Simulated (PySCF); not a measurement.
# C2H3F2Si (SMILES [CH]=C[SiH](F)F) at 6 levels

Aim: a comparison of 6 runs (U-r2SCAN/cc-pVDZ, U-revPBE/cc-pVDZ, UB3LYP/cc-pVDZ, UM06-L/cc-pVDZ, USVWN5/cc-pVDZ, UCCSD(T)/cc-pVDZ) of C2H3F2Si. The job is set up through a Python script.

The calculation is run with PySCF 2.14.0.

## (1) The structure to begin with

C2H3F2Si: 8 atoms, total charge 0, spin state doublet. As SMILES, `[CH]=C[SiH](F)F`. The Si3–F4 distance was set to 2.382 Å, away from the relaxed value. At this shape a bond of the SMILES string is far longer than usual.

Bond lengths: C1–C2 1.305 Å, C2–Si3 1.846 Å, Si3–F5 1.588 Å, C1–H6 1.082 Å, C2–H7 1.091 Å, Si3–H8 1.473 Å. Angles: C1–C2–Si3 118.6°, C2–Si3–F5 110.3°, C1–C2–H7 120.9°, Si3–C2–H7 120.5°, C2–C1–H6 137.0°, C2–Si3–H8 112.0°, F5–Si3–H8 108.9°. A long bond or contact: Si3–F4 2.382 Å.

## (2) A single-point energy at U-r2SCAN/cc-pVDZ (run 1)

Input file start.xyz:

```xyz
8

C      0.839999     1.216296     1.778618
C      0.933499     0.860996     0.526118
Si    -0.617601     0.500496    -0.407682
F     -0.572000    -1.723000    -1.260300
F     -0.735101     1.454596    -1.671382
H      0.048499     1.376996     2.499318
H      1.906299     0.778096     0.038318
H     -1.817801     0.666996     0.430618
```

Input file input.py:

```python
from pyscf import gto, dft

mol = gto.M(
    atom='start.xyz',
    spin=1,
    max_memory=1860,
    basis='cc-pvdz',
    charge=0,
    verbose=3,
)

myscf = dft.UKS(mol)
myscf.xc = 'r2scan'
myscf.grids.level = 5
myscf.conv_tol = 1e-10
myscf.kernel()
if not myscf.converged:
    myscf = myscf.newton().run(myscf.mo_coeff, myscf.mo_occ)

e_tot = myscf.e_tot
print('E(%s) = %.9f' % ('R2SCAN', e_tot))
```

Started as:

```
$ OMP_NUM_THREADS=1 python input.py
```

Standard output:

```text
WARN: HOMO -0.216240639024839 >= LUMO -0.216240639024838

converged SCF energy = -566.954052802907  <S^2> = 0.76578595  2S+1 = 2.0157241
E(R2SCAN) = -566.954052803
```

Run time: 2.1 min. Hardware: 1 thread of Arm Neoverse V2, shared host; peak memory 0.52 GiB.

## (3) The energy at U-revPBE/cc-pVDZ (run 2)

Input file calc.py:

```python
from pyscf import gto, dft

mol = gto.Mole()
mol.atom = '''
C        0.839999       1.216296       1.778618
C        0.933499       0.860996       0.526118
Si      -0.617601       0.500496      -0.407682
F       -0.572000      -1.723000      -1.260300
F       -0.735101       1.454596      -1.671382
H        0.048499       1.376996       2.499318
H        1.906299       0.778096       0.038318
H       -1.817801       0.666996       0.430618
'''
mol.verbose = 3
mol.max_memory = 1860
mol.basis = 'cc-pvdz'
mol.spin = 1
mol.charge = 0
mol.build()

calc0 = dft.UKS(mol, xc='revpbe')
calc0.grids.level = 5
calc0.conv_tol = 1e-10
calc0.kernel()
if not calc0.converged:
    calc0 = calc0.newton().run(calc0.mo_coeff, calc0.mo_occ)

etot = calc0.e_tot
print('Final energy', etot)
```

Started as:

```
$ OMP_NUM_THREADS=1 python calc.py
```

Standard output:

```text
WARN: HOMO -0.212422585180759 >= LUMO -0.21242258518076

converged SCF energy = -566.962413746432  <S^2> = 0.75900363  2S+1 = 2.0089835
Final energy -566.9624137464318
```

It took 56 s on 1 thread of Arm Neoverse V2, shared host; peak memory 0.47 GiB.

Runs 3 to 5 aren't shown in full; the table further down has their settings and results.

## (4) The energy at UCCSD(T)/cc-pVDZ (run 6)

Input file run.py:

```python
from pyscf import gto, scf, cc

molecule = gto.M(
    atom=[
    ('C', (0.839999, 1.216296, 1.778618)),
    ('C', (0.933499, 0.860996, 0.526118)),
    ('Si', (-0.617601, 0.500496, -0.407682)),
    ('F', (-0.572000, -1.723000, -1.260300)),
    ('F', (-0.735101, 1.454596, -1.671382)),
    ('H', (0.048499, 1.376996, 2.499318)),
    ('H', (1.906299, 0.778096, 0.038318)),
    ('H', (-1.817801, 0.666996, 0.430618)),
],
    max_memory=1860,
    verbose=4,
    spin=1,
    basis='cc-pvdz',
)

mf = scf.UHF(molecule)
mf.conv_tol = 1e-10
mf.kernel()
if not mf.converged:
    mf = mf.newton().run(mf.mo_coeff, mf.mo_occ)

mycc = cc.CCSD(mf, frozen=9)
mycc.kernel()
e_t = mycc.ccsd_t()
e_final = mycc.e_tot + e_t
print('Final energy', e_final)
```

Started as:

```
$ OMP_NUM_THREADS=1 python run.py
```

Standard output:

```text
PySCF version 2.14.0

[... 160 lines left out ...]
converged SCF energy = -565.21582156815  <S^2> = 0.95415879  2S+1 = 2.1946834
[... 12 lines left out ...]
Init t2, MP2 energy = -0.700097993450783
[... 22 lines left out ...]
UCCSD converged
[... 2 lines left out ...]
Final energy -565.9804507784596
```

Wall time 5 min (1 thread of Arm Neoverse V2, shared host); peak memory 1.8 GiB.

## (5) The series

| run | level | integration grid | frozen core orbitals | energy (Eh) | dipole moment (D) of the reference | HOMO energy (eV) | LUMO energy (eV) | wall time |
| --- | --- | --- | --- | --- | --- | --- | --- | --- |
| 1 | U-r2SCAN/cc-pVDZ | 5 | – | -566.954053 | 4.75 | -6.65 | -3.82 | 2.1 min |
| 2 | U-revPBE/cc-pVDZ | 5 | – | -566.962414 | 4.43 | -6.12 | -4.19 | 56 s |
| 3 | UB3LYP/cc-pVDZ | 5 | – | -567.123331 | 4.78 | -7.39 | -3.63 | 60 s |
| 4 | UM06-L/cc-pVDZ | 5 | – | -567.074459 | 4.77 | -6.51 | -3.96 | 2.2 min |
| 5 | USVWN5/cc-pVDZ | 5 | – | -563.938074 | 4.46 | -6.17 | -4.77 | 32 s |
| 6 | UCCSD(T)/cc-pVDZ | – | 9 | -565.980451 | 5.77 | -11.72 | 1.12 | 5 min |

## (6) Results

```
                                                         quantity          value
                                              run 6: total energy  -565.98045 Eh
                      run 6: dipole moment (Hartree–Fock density)         5.77 D
run 6: HOMO energy (Hartree–Fock orbitals) (highest over α and β)      -11.72 eV
 run 6: LUMO energy (Hartree–Fock orbitals) (lowest over α and β)        1.12 eV
               run 6: correlation energy (9 core orbitals frozen)     -764.6 mEh
                                            run 6: (T) correction     -21.02 mEh
                         run 6: ⟨S²⟩ of the reference determinant          0.954
                                             run 6: T1 diagnostic          0.033
```

In words: Over runs 1, 2, 3, 4, 5 the dipole moment (its size) runs from 4.43 D (U-revPBE/cc-pVDZ) to 4.78 D (UB3LYP/cc-pVDZ). Totals of different functionals can't be ranked against each other. Spin contamination of the reference: run 6 ⟨S²⟩ = 0.95. All runs together took 12 min, the longest 5 min.
